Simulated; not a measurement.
# Alloy of ZnSiP2 and CdSiP2 (1 of 4 Zn sites exchanged), 16 atoms with displaced atoms

Which settings matter for this cell? A base run comes first, then runs with one to three settings changed.

Method: density functional theory, PAW datasets, plane waves.

## 1. The starting cell

16 atoms (3 Zn, 4 Si, 8 P, 1 Cd); a = 5.425 Å, b = 5.425 Å, c = 10.459 Å, α = 90.00°, β = 90.00°, γ = 90.00°. All atoms were shaken off their sites by about 0.07 Å along each axis.

Structure file:

```
Zn Si P Cd
1.0
     5.42542   -0.00003   -0.00001
    -0.00003    5.42542   -0.00001
    -0.00002   -0.00002   10.45904
Zn Si P Cd
3 4 8 1
Cartesian
  0.0216 0.0572 0.0651
  0.0440 2.8036 2.5475
  2.6931 2.5728 5.2741
  5.4233 0.0777 5.2417
  2.7844 5.2482 2.6443
  2.6256 2.6989 10.3894
  5.4191 2.7209 7.8107
  1.4130 1.4065 1.3399
  1.3007 1.4515 6.5299
  3.9375 3.9917 1.3137
  4.0881 1.2701 3.8676
  1.3919 4.1490 3.9643
  1.2991 4.0381 9.0882
  4.2996 4.1169 6.5407
  4.0089 1.4891 9.0405
  2.7393 0.0587 7.8557
```

## 2. Single point with PBEsol

Input file in.yaml:

```yaml
crystal:
  lattice:
    - [5.425418, -0.000027, -0.000009]
    - [-0.000027, 5.425418, -0.000009]
    - [-0.000016, -0.000016, 10.459044]
  atoms:
    - { symbol: Zn, position: [0.003984, 0.010550, 0.006226] }
    - { symbol: Zn, position: [0.008119, 0.516747, 0.243569] }
    - { symbol: Zn, position: [0.496396, 0.474215, 0.504261] }
    - { symbol: Si, position: [0.999615, 0.014337, 0.501163] }
    - { symbol: Si, position: [0.513228, 0.967344, 0.252821] }
    - { symbol: Si, position: [0.483950, 0.497458, 0.993344] }
    - { symbol: Si, position: [0.998836, 0.501519, 0.746788] }
    - { symbol: P, position: [0.260437, 0.259253, 0.128109] }
    - { symbol: P, position: [0.239754, 0.267543, 0.624328] }
    - { symbol: P, position: [0.725762, 0.735748, 0.125603] }
    - { symbol: P, position: [0.753514, 0.234101, 0.369785] }
    - { symbol: P, position: [0.256553, 0.764739, 0.379032] }
    - { symbol: P, position: [0.239446, 0.744297, 0.868932] }
    - { symbol: P, position: [0.792499, 0.758815, 0.625368] }
    - { symbol: P, position: [0.738922, 0.274481, 0.864368] }
    - { symbol: Cd, position: [0.504895, 0.010828, 0.751094] }
kpoints:
  mp_grid: { grid: [2, 2, 2], shift: [0.5, 0.5, 0.5] }
hamiltonian:
  xc: pbesol
scf:
  occupations: { method: fermi_dirac, width: 0.01 }
output:
  forces: true
  eigenvalues: true
  stress: true
  populations: true
```

Run with:

```
$ dft run in.yaml --threads 7 --pin off --max-ram 13300MiB --runs-dir r --events-out ev --progress --plain
```

The log of this run was not kept. Its report gave:

```csv
item,value
plane waves,5975
k points,4
bands,72
electrons,112
SCF iterations,8
free energy (eV),-26436.1949
E at zero smearing (eV),-26436.1949
Fermi energy (eV),7.920
largest force (eV/Å),3.260 on atom 15
pressure (GPa),1.44
```

Wall time 2.1 s (7 threads of Arm Neoverse-V2, shared host); peak memory 0.92 GiB.

Spacing of the frontier levels at a 2×2×2 mesh: 2.16 eV (6.839 to 9.001 eV).

## 3. Variant: dispersion D3(BJ), 0 extra bands, occupations Gaussian

in.yaml: that of step 2 with these lines changed.

```diff
@@ -26,4 +26,7 @@
   xc: pbesol
+  dispersion: d3bj
 scf:
-  occupations: { method: fermi_dirac, width: 0.01 }
+  occupations: { method: gaussian, width: 0.01 }
+  max_iter: 80
+  n_extra_bands: 0
 output:
@@ -32,2 +35 @@
   stress: true
-  populations: true
```

Run with:

```
$ dft run in.yaml --threads 7 --pin off --max-ram 13300MiB --runs-dir r --events-out ev --progress --plain
```

Log:

```text
Error: inconsistent input (scf.n_extra_bands, scf.occupations.method): n_bands = 56 leaves no empty band above the 56 bands per channel that the deck's 112 electrons occupy, and the occupations search for the Fermi level (a smearing at a finite width, or tetrahedra): a level found among occupied bands alone can fill a metal as an insulator; raise scf.n_extra_bands until at least 57 bands are solve [...]
```

Run time: 0.1 s. Hardware: 7 threads of Arm Neoverse-V2, shared host.

Nothing was computed: the input was turned down at the start. It says: «inconsistent input (scf.n_extra_bands, scf.occupations.method): n_bands = 56 leaves no empty band above the 56 bands per channel that the deck's 112 electrons occupy ...»

Look at the input: scf.occupations.method is gaussian; scf.n_extra_bands is 0. There are no spare bands for the search of the Fermi level.


## 4. Run again with 0 extra bands

in.yaml: that of step 3 with these lines changed.

```diff
@@ -26,6 +26,5 @@
   xc: pbesol
-  dispersion: d3bj
 scf:
-  occupations: { method: gaussian, width: 0.01 }
-  max_iter: 80
+  occupations: { method: fermi_dirac, width: 0.01 }
+  max_iter: 90
   n_extra_bands: 0
```

Run with:

```
$ dft run in.yaml --threads 7 --pin off --max-ram 13300MiB --runs-dir r --events-out ev --progress --plain
```

Log:

```text
Error: inconsistent input (scf.n_extra_bands, scf.occupations.method): n_bands = 56 leaves no empty band above the 56 bands per channel that the deck's 112 electrons occupy, and the occupations search for the Fermi level (a smearing at a finite width, or tetrahedra): a level found among occupied bands alone can fill a metal as an insulator; raise scf.n_extra_bands until at least 57 bands are solve [...]
```

Wall time 0.1 s (7 threads of Arm Neoverse-V2, shared host).

The program refused the input before any cycle. The line that matters: «inconsistent input (scf.n_extra_bands, scf.occupations.method): n_bands = 56 leaves no empty band above the 56 bands per channel that the deck's 112 electrons occupy ...»

Look at the input: scf.n_extra_bands is 0. There are no spare bands for the search of the Fermi level.

What to do: delete scf.n_extra_bands (the default then holds).

## 5. Variant: functional PBE0, 4 extra bands

in.yaml: that of step 4 with these lines changed.

```diff
@@ -25,3 +25,3 @@
 hamiltonian:
-  xc: pbesol
+  xc: pbe0
 scf:
@@ -29,3 +29,3 @@
   max_iter: 90
-  n_extra_bands: 0
+  n_extra_bands: 4
 output:
```

Run with:

```
$ dft run in.yaml --threads 7 --pin off --max-ram 13300MiB --runs-dir r --events-out ev --progress --plain
```

The log of this run was not kept. Its report gave:

```
                   item             value
            plane waves              5975
               k points                 4
                  bands                60
              electrons               112
         SCF iterations                22
   outer exchange loops                 3
       free energy (eV)       -26814.9254
E at zero smearing (eV)       -26814.9254
      Fermi energy (eV)             7.942
   largest force (eV/Å)  3.600 on atom 15
         pressure (GPa)              2.84
```

Run time: 42 s. Hardware: 7 threads of Arm Neoverse-V2, shared host; peak memory 1.8 GiB.

Against the first run: forces by 0.149 eV/Å rms; pressure +1.40 GPa; frontier spacing 3.71 eV (base 2.16). Total energies of different functionals, charges or dispersion terms don't compare.

## 6. Changed settings: mixer anderson, cutoff 120 eV, functional Hartree–Fock

in.yaml: that of step 5 with these lines changed.

```diff
@@ -24,8 +24,9 @@
   mp_grid: { grid: [2, 2, 2], shift: [0.5, 0.5, 0.5] }
+basis: { ecutwfc: 120 }
 hamiltonian:
-  xc: pbe0
+  xc: hf
 scf:
   occupations: { method: fermi_dirac, width: 0.01 }
-  max_iter: 90
-  n_extra_bands: 4
+  max_iter: 60
+  mixing: { algorithm: anderson }
 output:
```

Run with:

```
$ dft run in.yaml --threads 7 --pin off --max-ram 13300MiB --runs-dir r --events-out ev --progress --plain
```

From the report of the run (the log itself wasn't saved):

| item | value |
| --- | --- |
| plane waves | 919 |
| k points | 4 |
| bands | 72 |
| electrons | 112 |
| SCF iterations | 30 |
| outer exchange loops | 4 |
| free energy (eV) | -25974.4521 |
| E at zero smearing (eV) | -25974.4521 |
| Fermi energy (eV) | 9.383 |
| largest force (eV/Å) | 4.706 on atom 15 |
| pressure (GPa) | -0.88 |

Wall time 7.8 s (7 threads of Arm Neoverse-V2, shared host); peak memory 0.87 GiB.

Against the first run: forces by 0.546 eV/Å rms; pressure -2.32 GPa; frontier spacing 8.97 eV (base 2.16). Total energies of different functionals, charges or dispersion terms don't compare. These settings are too loose to trust, converged or not.

## 7. Variant: mixing beta 0.1, mixer anderson, at most 14 cycles

in.yaml: that of step 6 with these lines changed.

```diff
@@ -24,9 +24,8 @@
   mp_grid: { grid: [2, 2, 2], shift: [0.5, 0.5, 0.5] }
-basis: { ecutwfc: 120 }
 hamiltonian:
-  xc: hf
+  xc: pbesol
 scf:
   occupations: { method: fermi_dirac, width: 0.01 }
-  max_iter: 60
-  mixing: { algorithm: anderson }
+  max_iter: 14
+  mixing: { beta: 0.1, algorithm: anderson }
 output:
```

Run with:

```
$ dft run in.yaml --threads 7 --pin off --max-ram 13300MiB --runs-dir r --events-out ev --progress --plain
```

The log of this run was not kept. Its report gave:

| item | value |
| --- | --- |
| plane waves | 5975 |
| k points | 4 |
| bands | 72 |
| electrons | 112 |
| SCF iterations | 13 |
| free energy (eV) | -26436.1949 |
| E at zero smearing (eV) | -26436.1949 |
| Fermi energy (eV) | 7.920 |
| largest force (eV/Å) | 3.260 on atom 15 |
| pressure (GPa) | 1.44 |

It took 2 s on 7 threads of Arm Neoverse-V2, shared host; peak memory 0.91 GiB.

Change from the base: energy 0.0 meV/atom; forces by 0.000 eV/Å rms; pressure 0.00 GPa; frontier spacing 2.16 eV (base 2.16).

## 8. Outcome

| settings | status | cycles | time | energy (meV/atom) | forces (eV/Å rms) | spacing (eV) |
| --- | --- | --- | --- | --- | --- | --- |
| base | converged | 8 | 2.1 s (7 CPU threads) | 0 | 0 | 2.16 |
| dispersion D3(BJ), 0 extra bands, occupations Gaussian | refused | - | 0.1 s (7 CPU threads) | - | - | - |
| 0 extra bands | refused | - | 0.1 s (7 CPU threads) | - | - | - |
| functional PBE0, 4 extra bands | converged | 22 | 42 s (7 CPU threads) | - | 0.149 | 3.71 |
| mixer anderson, cutoff 120 eV, functional Hartree–Fock | converged, settings too loose | 30 | 7.8 s (7 CPU threads) | - | 0.546 | 8.97 |
| mixing beta 0.1, mixer anderson, at most 14 cycles | converged | 13 | 2 s (7 CPU threads) | 0.0 | 0.000 | 2.16 |

Among these variants the forces move most with mixer anderson, cutoff 120 eV, functional Hartree–Fock (0.546 eV/Å rms) and least with mixing beta 0.1, mixer anderson, at most 14 cycles (0.000). The base mesh is coarse for so small a cell, so pressure, spacing and their changes aren't converged values of the solid. 2 of 5 variants gave no result: dispersion D3(BJ), 0 extra bands, occupations Gaussian (refused); 0 extra bands (refused).
